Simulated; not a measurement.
# TmB2: what a guessed cell relaxes into, part 2 of 3

The task: take a trial cell of TmB2 to zero force and stress.

DFT PBE, scalar-relativistic, plane waves, PAW; 4f electrons in the core of a trivalent norm-conserving potential. The steps go on from the part before.

**3. Coarse relaxation**

Edit input.yaml of step 2 so:

```diff
@@ -25 +25,6 @@
   eigenvalues: true
+relax:
+  adjacent_minimum: "off"
+  f_tol: 0.04
+  max_steps: 70
+  cell: { stress_tol: 0.4 }
```

Started as:

```bash
$ dft run input.yaml --threads 1 --pin off --max-ram 2560MiB --backend cpu --events-out ev --progress --plain --runs-dir out
```

Output:

```text
Warning: RAYON_NUM_THREADS=1 ignored (pool sized by the plan → 1); use --threads N
Tm: read from a norm-conserving record beside PAW files; such a site has no one-centre terms, and under a hybrid no exact exchange with its core (scaled_semilocal), whatever hamiltonian.pseudopotentials.frozen_core_exchange says
Engine: dft, aarch64-unknown-linux-gnu
Pseudopotentials: kind: paw
Pseudopotential: Tm, nc, valence charge 11, recommended cutoff 680.284656 eV (normal), <dir>
Pseudopotential: B, paw, valence charge 3, recommended cutoff 420 eV (normal), B.paw
Functional definition: PBE
  parameter kappa = 0.804
  parameter beta = 0.06672455060314922
  exchange = pbe_x(kappa = kappa, mu = beta*pi^2/3)
  correlation = pbe_c(beta = beta)
Crystal: 3 atoms, lattice volume = 31.838 Å³
Basis set: ecut = 690 eV, 1363 PW (Γ), exchange–correlation on 64×64×64 points (8 copies of the dense FFT grid, shifted against one another)
Bands: 13, of which v1, the nominal top of the filled ones, is band 9 counted from 1 (8 counted from 0)
Symmetry: 48 space group operations
Space group: Fm-3m (ITA 225), of the structure as read, at distance tolerance 3.2e-5 Å
k-points: 16 of 216
Non-local potential: Tm, projectors of the file, l = 0: 2, l = 1: 2, l = 2: 2, l = 3: 1
Non-local potential: B, projectors of the file, l = 0: 2, l = 1: 2, l = 2: 1
PAW form: soft (Blöchl's): semilocal exchange-correlation on the pseudo side does not see the compensation charge
PAW one-centre angular grid: B, 110 points (default); XC on 64 Gauss nodes
Initial density: superposition of atomic densities (chi_scale 0.1, normalization cell, long waves kept (reshape's long-wave potential 0.00 eV rms))
Initial wavefunctions: pseudopotential atomic-orbital guess
Functional: x = pbe(κ = 0.804, μ = 0.2195149727645171), c = pbe(β = 0.06672455060314922)
SCF iter   1: F=—  HF=-1554.325557 eV  |F-HF|=—  |Δ(HF+E_count)|=         —  Δρ=3.59e-2  dr2=4.64e-1  ethr=3.10e-3  ⟨swp⟩=5.1  Hψ=1163  notcnv=0
preconditioner: auto → none  [insulator: Δε(μ)=0.205 eV  Ē_g=15.602 eV  σ=0.100 eV  W_gap=0.83  n_scr=8 (ndim 8)  ℏωp=25.5 eV  f_vac=0.000  D(μ)=0.79/eV (n_scr^D=0)  ε∞_Penn≈3.7]
SCF iter   2: F=—  HF=-1554.167341 eV  |F-HF|=—  |Δ(HF+E_count)|=   1.58e-1  Δρ=1.49e-2  dr2=6.91e-2  ethr=2.73e-3  ⟨swp⟩=2.0  Hψ=395  notcnv=0  defer=7
SCF iter   3: F=—  HF=-1554.147539 eV  |F-HF|=—  |Δ(HF+E_count)|=   1.98e-2  Δρ=1.62e-3  dr2=5.19e-4  ethr=4.07e-4  ⟨swp⟩=2.0  Hψ=318  notcnv=0  defer=8
SCF iter   4: F=—  HF=-1554.147630 eV  |F-HF|=—  |Δ(HF+E_count)|=   9.02e-5  Δρ=1.94e-4  dr2=8.20e-6  ethr=3.05e-6  ⟨swp⟩=2.3  Hψ=330  notcnv=0  defer=8
SCF iter   5: F=—  HF=-1554.147626 eV  |F-HF|=—  |Δ(HF+E_count)|=   3.37e-6  Δρ=4.12e-5  dr2=3.93e-7  ethr=4.82e-8  ⟨swp⟩=2.2  Hψ=323  notcnv=0  defer=8
SCF iter   6: F=-1554.147626 eV  HF=-1554.147626 eV  |F-HF|=1.16e-9  |Δ(HF+E_count)|=   1.01e-7  Δρ=5.34e-6  dr2=4.36e-9  ethr=5.88e-10  ⟨swp⟩=7.9  Hψ=1017  notcnv=0
SCF 1 converged in 6 iterations: F = -1554.147626 eV  dr2 = 4.36e-9
relax step   1: F+E_penalty+E_count = -1554.14762616 eV  Δ(F+E_penalty+E_count) = +0.000e0 eV  max|allowed force component| = 3.238e-17 eV/Å  Δτ_max = 0.0000 Å  P = +63.039 GPa  Ω = 31.838 Å³  (6 SCF iters, dr2 threshold 1.00e-7 eV, accepted)
Crystal: 3 atoms, lattice volume = 36.725 Å³
Basis set: ecut = 690 eV, 1459 PW (Γ), exchange–correlation on 64×64×64 points (8 copies of the dense FFT grid, shifted against one another)
Initial density: handed on by an earlier stage of this run
Initial wavefunctions: those handed on with the density
iter 1 solved again at ethr=1.94e-4 eV; its pass at ethr=3.10e-3 eV (dr2=3.29e-2 eV) is discarded
SCF iter   1: F=—  HF=-1555.526019 eV  |F-HF|=—  |Δ(HF+E_count)|=         —  Δρ=8.78e-3  dr2=3.37e-2  ethr=1.94e-4  ⟨swp⟩=1.0  Hψ=1522  notcnv=0
preconditioner: auto → Kerker (q_TF=auto, 2.400 Å⁻¹)  [metal: Δε(μ)=0.084 eV  Ē_g=15.225 eV  σ=0.100 eV  W_gap=0.42  n_scr=14 (ndim 8)  ℏωp=23.7 eV  f_vac=0.000  D(μ)=2.10/eV (n_scr^D=14)]
SCF iter   2: F=—  HF=-1555.521547 eV  |F-HF|=—  |Δ(HF+E_count)|=   4.47e-3  Δρ=5.64e-3  dr2=1.58e-2  ethr=1.94e-4  ⟨swp⟩=1.0  Hψ=208  notcnv=0
SCF iter   3: F=—  HF=-1555.518753 eV  |F-HF|=—  |Δ(HF+E_count)|=   2.79e-3  Δρ=1.20e-3  dr2=8.86e-4  ethr=9.31e-5  ⟨swp⟩=2.1  Hψ=277  notcnv=0
SCF iter   4: F=—  HF=-1555.518966 eV  |F-HF|=—  |Δ(HF+E_count)|=   2.13e-4  Δρ=2.63e-4  dr2=1.63e-5  ethr=5.21e-6  ⟨swp⟩=2.2  Hψ=286  notcnv=0
SCF iter   5: F=—  HF=-1555.518984 eV  |F-HF|=—  |Δ(HF+E_count)|=   1.86e-5  Δρ=6.17e-5  dr2=1.09e-6  ethr=9.56e-8  ⟨swp⟩=2.7  Hψ=333  notcnv=0
SCF iter   6: F=-1555.518986 eV  HF=-1555.518986 eV  |F-HF|=1.29e-8  |Δ(HF+E_count)|=   2.31e-6  Δρ=5.92e-6  dr2=4.50e-9  ethr=1.76e-9  ⟨swp⟩=5.8  Hψ=1058  notcnv=0
SCF 2 converged in 6 iterations: F = -1555.518986 eV  dr2 = 4.50e-9
relax step   2: F+E_penalty+E_count = -1555.51898641 eV  Δ(F+E_penalty+E_count) = -1.371e0 eV  max|allowed force component| = 1.573e-16 eV/Å  Δτ_max = 0.0000 Å  P = +30.505 GPa  Ω = 36.725 Å³  energy of the carried Pulay correction = -8.826e-3 eV  (6 SCF iters, dr2 threshold 3.00e-7 eV, accepted)
Crystal: 3 atoms, lattice volume = 42.088 Å³
Basis set: ecut = 690 eV, 1759 PW (Γ), exchange–correlation on 64×64×64 points (8 copies of the dense FFT grid, shifted against one another)
iter 1 solved again at ethr=1.22e-4 eV; its pass at ethr=3.10e-3 eV (dr2=2.08e-2 eV) is discarded
SCF iter   1: F=—  HF=-1556.140080 eV  |F-HF|=—  |Δ(HF+E_count)|=         —  Δρ=6.13e-3  dr2=2.15e-2  ethr=1.22e-4  ⟨swp⟩=1.0  Hψ=1484  notcnv=0
preconditioner: auto → none  [insulator: Δε(μ)=0.280 eV  Ē_g=6.762 eV  σ=0.100 eV  W_gap=0.70  n_scr=14 (ndim 8)  ℏωp=17.2 eV  f_vac=0.000  D(μ)=1.73/eV (n_scr^D=14)  ε∞_Penn≈7.4]
SCF iter   2: F=—  HF=-1556.137298 eV  |F-HF|=—  |Δ(HF+E_count)|=   2.78e-3  Δρ=2.65e-3  dr2=3.80e-3  ethr=1.22e-4  ⟨swp⟩=1.2  Hψ=223  notcnv=0
SCF iter   3: F=—  HF=-1556.137088 eV  |F-HF|=—  |Δ(HF+E_count)|=   2.09e-4  Δρ=2.57e-4  dr2=1.72e-5  ethr=2.23e-5  ⟨swp⟩=2.3  Hψ=273  notcnv=0
SCF iter   4: F=—  HF=-1556.137104 eV  |F-HF|=—  |Δ(HF+E_count)|=   1.59e-5  Δρ=4.48e-5  dr2=7.27e-7  ethr=1.01e-7  ⟨swp⟩=2.5  Hψ=334  notcnv=0
iter 5 did not close the SCF: its close was put off for the readings that it lacked (scf_convergence_deferred on its scf_iter line)
SCF iter   5: F=-1556.137104 eV  HF=-1556.137104 eV  |F-HF|=3.58e-10  |Δ(HF+E_count)|=   2.83e-7  Δρ=9.05e-6  dr2=3.03e-8  ethr=4.28e-9  ⟨swp⟩=2.8  Hψ=343  notcnv=0
SCF iter   6: F=-1556.137104 eV  HF=-1556.137104 eV  |F-HF|=4.49e-10  |Δ(HF+E_count)|=   1.05e-8  Δρ=1.12e-6  dr2=2.64e-10  ethr=1.78e-10  ⟨swp⟩=2.0  Hψ=676  notcnv=0
SCF 3 converged in 6 iterations: F = -1556.137104 eV  dr2 = 2.64e-10
relax step   3: F+E_penalty+E_count = -1556.13710445 eV  Δ(F+E_penalty+E_count) = -6.181e-1 eV  max|allowed force component| = 1.480e-16 eV/Å  Δτ_max = 0.0000 Å  P = +8.772 GPa  Ω = 42.088 Å³  energy of the carried Pulay correction = -1.718e-2 eV  (6 SCF iters, dr2 threshold 3.00e-7 eV, accepted)
Crystal: 3 atoms, lattice volume = 44.719 Å³
Basis set: ecut = 690 eV, 1837 PW (Γ), exchange–correlation on 64×64×64 points (8 copies of the dense FFT grid, shifted against one another)
iter 1 solved again at ethr=1.90e-5 eV; its pass at ethr=3.10e-3 eV (dr2=3.22e-3 eV) is discarded
SCF iter   1: F=—  HF=-1556.216566 eV  |F-HF|=—  |Δ(HF+E_count)|=         —  Δρ=2.29e-3  dr2=3.30e-3  ethr=1.90e-5  ⟨swp⟩=1.0  Hψ=1450  notcnv=0
preconditioner: auto → none  [insulator: Δε(μ)=0.335 eV  Ē_g=6.516 eV  σ=0.100 eV  W_gap=0.74  n_scr=14 (ndim 8)  ℏωp=16.7 eV  f_vac=0.000  D(μ)=1.82/eV (n_scr^D=14)  ε∞_Penn≈7.5]
SCF iter   2: F=—  HF=-1556.216073 eV  |F-HF|=—  |Δ(HF+E_count)|=   4.93e-4  Δρ=1.01e-3  dr2=5.64e-4  ethr=1.90e-5  ⟨swp⟩=1.0  Hψ=208  notcnv=0
SCF iter   3: F=—  HF=-1556.216053 eV  |F-HF|=—  |Δ(HF+E_count)|=   2.03e-5  Δρ=1.12e-4  dr2=3.86e-6  ethr=3.32e-6  ⟨swp⟩=2.1  Hψ=260  notcnv=0
SCF iter   4: F=—  HF=-1556.216056 eV  |F-HF|=—  |Δ(HF+E_count)|=   2.94e-6  Δρ=2.45e-5  dr2=3.53e-7  ethr=2.27e-8  ⟨swp⟩=2.1  Hψ=290  notcnv=0
iter 5 did not close the SCF: its close was put off for the readings that it lacked (scf_convergence_deferred on its scf_iter line)
SCF iter   5: F=-1556.216056 eV  HF=-1556.216056 eV  |F-HF|=3.69e-9  |Δ(HF+E_count)|=   5.96e-8  Δρ=4.51e-6  dr2=4.67e-9  ethr=2.07e-9  ⟨swp⟩=2.2  Hψ=297  notcnv=0
SCF iter   6: F=-1556.216056 eV  HF=-1556.216056 eV  |F-HF|=1.02e-10  |Δ(HF+E_count)|=   4.61e-9  Δρ=6.21e-7  dr2=1.04e-10  ethr=2.75e-11  ⟨swp⟩=1.7  Hψ=618  notcnv=0
SCF 4 converged in 6 iterations: F = -1556.216056 eV  dr2 = 1.04e-10
relax step   4: F+E_penalty+E_count = -1556.21605605 eV  Δ(F+E_penalty+E_count) = -7.895e-2 eV  max|allowed force component| = 1.527e-16 eV/Å  Δτ_max = 0.0000 Å  P = +1.582 GPa  Ω = 44.719 Å³  energy of the carried Pulay correction = -2.086e-2 eV  (6 SCF iters, dr2 threshold 3.00e-7 eV, accepted)
Crystal: 3 atoms, lattice volume = 45.412 Å³
Basis set: ecut = 690 eV, 1893 PW (Γ), exchange–correlation on 64×64×64 points (8 copies of the dense FFT grid, shifted against one another)
iter 1 solved again at ethr=1.46e-6 eV; its pass at ethr=3.10e-3 eV (dr2=2.48e-4 eV) is discarded
SCF iter   1: F=—  HF=-1556.218461 eV  |F-HF|=—  |Δ(HF+E_count)|=         —  Δρ=5.64e-4  dr2=2.05e-4  ethr=1.46e-6  ⟨swp⟩=2.0  Hψ=1458  notcnv=0
preconditioner: auto → none  [insulator: Δε(μ)=0.335 eV  Ē_g=6.452 eV  σ=0.100 eV  W_gap=0.70  n_scr=14 (ndim 8)  ℏωp=16.5 eV  f_vac=0.000  D(μ)=1.77/eV (n_scr^D=14)  ε∞_Penn≈7.6]
SCF iter   2: F=—  HF=-1556.218425 eV  |F-HF|=—  |Δ(HF+E_count)|=   3.65e-5  Δρ=2.46e-4  dr2=3.41e-5  ethr=1.21e-6  ⟨swp⟩=1.7  Hψ=259  notcnv=0
iter 3 did not close the SCF: its close was put off for the readings that it lacked (scf_convergence_deferred on its scf_iter line)
SCF iter   3: F=-1556.218423 eV  HF=-1556.218423 eV  |F-HF|=1.61e-7  |Δ(HF+E_count)|=   1.71e-6  Δρ=2.81e-5  dr2=2.44e-7  ethr=2.01e-7  ⟨swp⟩=2.0  Hψ=276  notcnv=0
iter 4 did not close the SCF: its close was put off for the readings that it lacked (scf_convergence_deferred on its scf_iter line)
SCF iter   4: F=-1556.218423 eV  HF=-1556.218423 eV  |F-HF|=7.96e-9  |Δ(HF+E_count)|=   2.08e-7  Δρ=6.84e-6  dr2=2.40e-8  ethr=1.44e-9  ⟨swp⟩=2.4  Hψ=310  notcnv=0
iter 5 did not close the SCF: its close was put off for the readings that it lacked (scf_convergence_deferred on its scf_iter line)
SCF iter   5: F=-1556.218423 eV  HF=-1556.218423 eV  |F-HF|=3.29e-10  |Δ(HF+E_count)|=  4.60e-10  Δρ=1.12e-6  dr2=3.16e-10  ethr=1.41e-10  ⟨swp⟩=2.2  Hψ=314  notcnv=0
SCF iter   6: F=-1556.218423 eV  HF=-1556.218423 eV  |F-HF|=3.64e-12  |Δ(HF+E_count)|=  4.15e-10  Δρ=1.03e-7  dr2=4.98e-12  ethr=1.86e-12  ⟨swp⟩=1.0  Hψ=578  notcnv=0
SCF 5 converged in 6 iterations: F = -1556.218423 eV  dr2 = 4.98e-12
relax step   5: F+E_penalty+E_count = -1556.21842334 eV  Δ(F+E_penalty+E_count) = -2.367e-3 eV  max|allowed force component| = 9.252e-17 eV/Å  Δτ_max = 0.0000 Å  P = -0.042 GPa  Ω = 45.412 Å³  energy of the carried Pulay correction = -2.179e-2 eV  (6 SCF iters, dr2 threshold 3.00e-7 eV, accepted)
Basis set: ecut = 690 eV, 1893 PW (Γ), exchange–correlation on 72×72×72 points (8 copies of the dense FFT grid, shifted against one another)
Initial wavefunctions: pseudopotential atomic-orbital guess (no wavefunctions were taken with the density)
iter 1 solved again at ethr=2.01e-6 eV; its pass at ethr=3.10e-3 eV (dr2=3.41e-4 eV) is discarded
SCF iter   1: F=—  HF=-1556.327880 eV  |F-HF|=—  |Δ(HF+E_count)|=         —  Δρ=3.12e-3  dr2=3.44e-4  ethr=2.01e-6  ⟨swp⟩=2.8  Hψ=1550  notcnv=0
preconditioner: auto → none  [insulator: Δε(μ)=0.334 eV  Ē_g=6.451 eV  σ=0.100 eV  W_gap=0.70  n_scr=14 (ndim 8)  ℏωp=16.5 eV  f_vac=0.000  D(μ)=1.76/eV (n_scr^D=14)  ε∞_Penn≈7.6]
SCF iter   2: F=—  HF=-1556.328409 eV  |F-HF|=—  |Δ(HF+E_count)|=   5.29e-4  Δρ=1.55e-3  dr2=8.03e-5  ethr=2.01e-6  ⟨swp⟩=1.2  Hψ=220  notcnv=0
SCF iter   3: F=—  HF=-1556.328607 eV  |F-HF|=—  |Δ(HF+E_count)|=   1.98e-4  Δρ=7.63e-5  dr2=1.27e-6  ethr=4.72e-7  ⟨swp⟩=2.9  Hψ=374  notcnv=0
SCF iter   4: F=—  HF=-1556.328608 eV  |F-HF|=—  |Δ(HF+E_count)|=   9.05e-7  Δρ=1.84e-5  dr2=3.14e-8  ethr=7.44e-9  ⟨swp⟩=2.6  Hψ=328  notcnv=0
iter 5 did not close the SCF: its close was put off for the readings that it lacked (scf_convergence_deferred on its scf_iter line)
SCF iter   5: F=-1556.328608 eV  HF=-1556.328608 eV  |F-HF|=5.88e-10  |Δ(HF+E_count)|=   5.32e-8  Δρ=1.78e-6  dr2=2.49e-10  ethr=1.85e-10  ⟨swp⟩=2.2  Hψ=338  notcnv=0
SCF iter   6: F=-1556.328608 eV  HF=-1556.328608 eV  |F-HF|=1.82e-11  |Δ(HF+E_count)|=  6.30e-10  Δρ=3.59e-7  dr2=1.42e-11  ethr=1.47e-12  ⟨swp⟩=2.0  Hψ=709  notcnv=0
SCF 6 converged in 6 iterations: F = -1556.328608 eV  dr2 = 1.42e-11
relax step   6: F+E_penalty+E_count = -1556.32860796 eV  Δ(F+E_penalty+E_count) = -1.102e-1 eV  max|allowed force component| = 6.630e-17 eV/Å  Δτ_max = 0.0000 Å  P = +2.326 GPa  Ω = 45.412 Å³  stress off target by 2.33e0 GPa  SCF on the basis re-selected at this cell (its energy is not comparable with the rows above)  (6 SCF iters)
basis re-selected at this cell: Δ(F+E_penalty+E_count) = -1.102e-1 eV, ΔP = +2.368 GPa vs the last step (what re-selecting the basis moved, of the pressure what is left beyond the Pulay correction that the steps carried, after the strain that the cell walked since its last selection, with what the two solves' SCF thresholds leave and, on support functions, any second-order correction that the steps lacked; it is no measure of the basis error at this ecutwfc). The dense FFT grid was sized anew with the basis: this SCF ran on 36×36×36 points, the steps before it on 32×32×32, so part of this shift can come from that change (see relax.cell in the input reference). This SCF's stress stands 2.33e0 GPa from its target on what of the cell is left free (relax.cell.stress_tol is 4.00e-1 GPa) and its largest allowed force component is 6.63e-17 eV/Å (relax.f_tol is 4.00e-2 eV/Å): not within both, so this SCF does not close the relaxation
Crystal: 3 atoms, lattice volume = 46.446 Å³
Basis set: ecut = 690 eV, 1917 PW (Γ), exchange–correlation on 72×72×72 points (8 copies of the dense FFT grid, shifted against one another)
iter 1 solved again at ethr=2.86e-6 eV; its pass at ethr=3.10e-3 eV (dr2=4.86e-4 eV) is discarded
SCF iter   1: F=—  HF=-1556.335459 eV  |F-HF|=—  |Δ(HF+E_count)|=         —  Δρ=7.95e-4  dr2=4.38e-4  ethr=2.86e-6  ⟨swp⟩=2.0  Hψ=1477  notcnv=0
preconditioner: auto → none  [insulator: Δε(μ)=0.341 eV  Ē_g=6.368 eV  σ=0.100 eV  W_gap=0.67  n_scr=14 (ndim 8)  ℏωp=16.3 eV  f_vac=0.000  D(μ)=1.68/eV (n_scr^D=14)  ε∞_Penn≈7.6]
SCF iter   2: F=—  HF=-1556.335382 eV  |F-HF|=—  |Δ(HF+E_count)|=   7.73e-5  Δρ=3.50e-4  dr2=7.36e-5  ethr=2.58e-6  ⟨swp⟩=1.5  Hψ=245  notcnv=0
SCF iter   3: F=—  HF=-1556.335375 eV  |F-HF|=—  |Δ(HF+E_count)|=   6.17e-6  Δρ=3.94e-5  dr2=5.79e-7  ethr=4.33e-7  ⟨swp⟩=2.1  Hψ=271  notcnv=0
iter 4 did not close the SCF: its close was put off for the readings that it lacked (scf_convergence_deferred on its scf_iter line)
SCF iter   4: F=-1556.335376 eV  HF=-1556.335376 eV  |F-HF|=1.29e-8  |Δ(HF+E_count)|=   4.07e-7  Δρ=1.06e-5  dr2=5.67e-8  ethr=3.40e-9  ⟨swp⟩=2.5  Hψ=311  notcnv=0
iter 5 did not close the SCF: its close was put off for the readings that it lacked (scf_convergence_deferred on its scf_iter line)
SCF iter   5: F=-1556.335376 eV  HF=-1556.335376 eV  |F-HF|=7.61e-10  |Δ(HF+E_count)|=   6.31e-9  Δρ=1.73e-6  dr2=7.95e-10  ethr=3.34e-10  ⟨swp⟩=2.3  Hψ=313  notcnv=0
SCF iter   6: F=-1556.335376 eV  HF=-1556.335376 eV  |F-HF|=1.30e-11  |Δ(HF+E_count)|=  9.75e-10  Δρ=1.88e-7  dr2=1.50e-11  ethr=4.68e-12  ⟨swp⟩=1.4  Hψ=566  notcnv=0
SCF 7 converged in 6 iterations: F = -1556.335376 eV  dr2 = 1.50e-11
relax step   7: F+E_penalty+E_count = -1556.33537584 eV  Δ(F+E_penalty+E_count) = -6.768e-3 eV  max|allowed force component| = 1.156e-16 eV/Å  Δτ_max = 0.0000 Å  P = +0.301 GPa  Ω = 46.446 Å³  energy of the carried Pulay correction = -1.599e-3 eV  (6 SCF iters, dr2 threshold 3.00e-7 eV, accepted)
iter 1 solved again at ethr=2.08e-8 eV; its pass at ethr=3.10e-3 eV (dr2=3.54e-6 eV) is discarded
SCF iter   1: F=—  HF=-1556.336905 eV  |F-HF|=—  |Δ(HF+E_count)|=         —  Δρ=8.84e-5  dr2=2.18e-7  ethr=2.08e-8  ⟨swp⟩=3.7  Hψ=1758  notcnv=0
preconditioner: auto → none  [insulator: Δε(μ)=0.340 eV  Ē_g=6.365 eV  σ=0.100 eV  W_gap=0.67  n_scr=14 (ndim 8)  ℏωp=16.3 eV  f_vac=0.000  D(μ)=1.68/eV (n_scr^D=14)  ε∞_Penn≈7.6]
SCF iter   2: F=—  HF=-1556.336906 eV  |F-HF|=—  |Δ(HF+E_count)|=   6.65e-7  Δρ=4.43e-5  dr2=5.42e-8  ethr=1.28e-9  ⟨swp⟩=1.6  Hψ=256  notcnv=0
iter 3 did not close the SCF: its close was put off for the readings that it lacked (scf_convergence_deferred on its scf_iter line)
SCF iter   3: F=-1556.336906 eV  HF=-1556.336906 eV  |F-HF|=2.09e-11  |Δ(HF+E_count)|=   2.50e-7  Δρ=6.34e-7  dr2=1.29e-10  ethr=3.19e-10  ⟨swp⟩=2.9  Hψ=387  notcnv=0
iter 4 did not close the SCF: its close was put off for the readings that it lacked (scf_convergence_deferred on its scf_iter line)
SCF iter   4: F=-1556.336906 eV  HF=-1556.336906 eV  |F-HF|=1.25e-11  |Δ(HF+E_count)|=  4.55e-12  Δρ=2.62e-7  dr2=5.70e-12  ethr=1.00e-12  ⟨swp⟩=2.4  Hψ=312  notcnv=0
iter 5 did not close the SCF: its close was put off for the readings that it lacked (scf_convergence_deferred on its scf_iter line)
SCF iter   5: F=-1556.336906 eV  HF=-1556.336906 eV  |F-HF|=2.27e-13  |Δ(HF+E_count)|=  1.36e-11  Δρ=4.16e-8  dr2=1.20e-13  ethr=1.00e-12  ⟨swp⟩=1.0  Hψ=208  notcnv=0
iter 6 did not close the SCF: its close was put off for the readings that it lacked (scf_convergence_deferred on its scf_iter line)
SCF iter   6: F=-1556.336906 eV  HF=-1556.336906 eV  |F-HF|=2.27e-13  |Δ(HF+E_count)|=  4.55e-13  Δρ=7.35e-9  dr2=8.64e-15  ethr=1.00e-12  ⟨swp⟩=1.0  Hψ=208  notcnv=0
SCF iter   7: F=-1556.336906 eV  HF=-1556.336906 eV  |F-HF|=2.27e-13  |Δ(HF+E_count)|=    0.00e0  Δρ=5.07e-10  dr2=9.80e-17  ethr=1.00e-12  ⟨swp⟩=1.0  Hψ=480  notcnv=0
SCF 8 converged in 7 iterations: F = -1556.336906 eV  dr2 = 9.80e-17
relax step   8: F+E_penalty+E_count = -1556.33690584 eV  Δ(F+E_penalty+E_count) = -1.530e-3 eV  max|allowed force component| = 1.357e-16 eV/Å  Δτ_max = 0.0000 Å  P = +0.306 GPa  Ω = 46.446 Å³  stress off target by 3.06e-1 GPa  SCF on the basis re-selected at this cell (its energy is not comparable with the rows above)  (7 SCF iters)
basis re-selected at this cell: Δ(F+E_penalty+E_count) = -1.530e-3 eV, ΔP = +0.005 GPa vs the last step (what re-selecting the basis moved, of the pressure what is left beyond the Pulay correction that the steps carried, after the strain that the cell walked since its last selection, with what the two solves' SCF thresholds leave and, on support functions, any second-order correction that the steps lacked; it is no measure of the basis error at this ecutwfc). This SCF's stress stands 3.06e-1 GPa from its target on what of the cell is left free (relax.cell.stress_tol is 4.00e-1 GPa) and its largest allowed force component is 1.36e-16 eV/Å (relax.f_tol is 4.00e-2 eV/Å): within both
SCF converged after 7 iterations
Free energy (F): -1556.336906 eV
Harris-Foulkes:  -1556.336906 eV  (|F-HF|=2.27e-13)
Internal energy: -1556.328523 eV  (E = F + TS)
E sigma→0 (E₀):  -1556.332714 eV
Entropy (-TS):   -0.008383 eV (-2.794 meV/atom)
Fermi energy:    8.142485 eV
--- Per-component energies (eV) ---
  E_band       = -133.295204
  E_kinetic    = 396.668146
  E_local      = -679.316605  (includes V_loc(G=0)·N_el)
  E_nonlocal   = 10.008761
  E_hartree    = 213.466048
  E_xc         = -377.832511
  E_vxc        = -282.511667  (∫ρ·V_xc dr)
  E_paw        = -156.875051  (= ΣΔE_a)
  E_vpaw       = -5.075936  (= ΣTr[D̂ρ^β])
  E_aug_tail   = -0.000001  (compensation charges beyond the density's cutoff)
  E_ewald      = -962.447310
  E_smearing   = -0.008383  (= −TS)
  E_closure    = 0.000000  (closes the sum)
  Σ components = -1556.336906   (vs F -1556.336906, Δ=0.00e0)
--- Forces (eV/Å), atoms counted from 1 ---
  atom   1  Tm    -0.00000000     0.00000000    -0.00000000
  atom   2  B     -0.00000000     0.00000000     0.00000000
  atom   3  B      0.00000000    -0.00000000    -0.00000000
  max |Σ_I F_I| component: 2.78e-17 eV/Å
--- Stress (GPa, compression-positive) ---
        0.305516      -0.000000      -0.000000
       -0.000000       0.305516      -0.000000
       -0.000000      -0.000000       0.305516
  P = ⅓ Tr σ = 0.3055 GPa (3.055 kbar)
--- Band table (eV; the first three rows and the last of 16) ---
  k-point 0: bands = ["-42.4169", "-15.3582", "-15.3582", "-15.3582", "-0.6903", "6.1163", "6.1163", "6.1163", "7.0028", "12.2657", "12.2657", "12.2657", "12.2824"]
  k-point 1: bands = ["-42.4153", "-15.4160", "-15.3668", "-15.3668", "-0.2650", "4.7861", "6.3670", "6.3670", "8.6091", "10.7197", "10.7197", "11.8169", "13.9390"]
  k-point 2: bands = ["-42.4121", "-15.5281", "-15.3841", "-15.3841", "0.7691", "3.6419", "6.8515", "6.8515", "9.9312", "10.0400", "10.0400", "10.5277", "13.9323"]
  k-point 15: bands = ["-42.4083", "-15.5430", "-15.4769", "-15.4445", "3.0957", "3.1077", "4.9563", "6.5508", "8.4582", "9.8329", "10.6970", "13.3256", "13.3916"]
--- Relaxed structure (6 steps of the walk, 6 accepted, 2 SCFs on fresh bases) ---
  F+E_penalty+E_count = -1556.33690584 eV   max|allowed force component| = 1.357e-16 eV/Å   (the final SCF, on the basis selected at the relaxed cell)
  cell:  # Å, volume = 46.4461 Å³
    - [9.935974891649435e-34, 2.8530310310994667, 2.8530310310994667]
    - [2.8530310310994667, -5.362879007372912e-33, 2.8530310310994667]
    - [2.8530310310994667, 2.8530310310994667, -1.974456662747041e-33]
  atoms:
    - { symbol: Tm, position: [-3.347378305992951e-33, 1.7517113522347958e-33, 2.232604566620219e-33] }
    - { symbol: B, position: [0.25, 0.25, 0.25] }
    - { symbol: B, position: [0.75, 0.75, 0.75] }
```

Run time: 10 s. Hardware: 1 thread of Arm Neoverse V1, shared host; peak memory 0.3 GiB.

Relaxation path:

```csv
step,energy from step 1 (eV/cell),largest force component (eV/Å),pressure (GPa),volume (Å³)
1,0.0000,0.0000,63.04,31.84
2,-1.3714,0.0000,30.50,36.72
3,-1.9895,0.0000,8.77,42.09
4,-2.0684,0.0000,1.58,44.72
5,-2.0708,0.0000,-0.04,45.41
6,-2.1810,0.0000,2.33,45.41
7,-2.1878,0.0000,0.30,46.45
8,-2.1893,0.0000,0.31,46.45
```

Step 1 is the start. Steps 6, 8 each repeat the geometry before them on a plane-wave basis chosen anew, so the energy can jump there without any move.

Lengths and angles in the start's conventional setting:

|  | before | after | change |
| --- | --- | --- | --- |
| a (Å) | 5.031 | 5.706 | +13.4 % |
| b (Å) | 5.031 | 5.706 | +13.4 % |
| c (Å) | 5.031 | 5.706 | +13.4 % |
| volume (Å³/atom) | 10.61 | 15.48 | +45.9 % |
| shortest distance (Å) | 2.179 | 2.471 | +13.4 % |
| space group (0.01 Å) | Fm-3m | Fm-3m | same |

Forces and stress were held to the start's 48 operations: a distortion of lower symmetry was not tested.

(Part 2 of 3 ends here.)
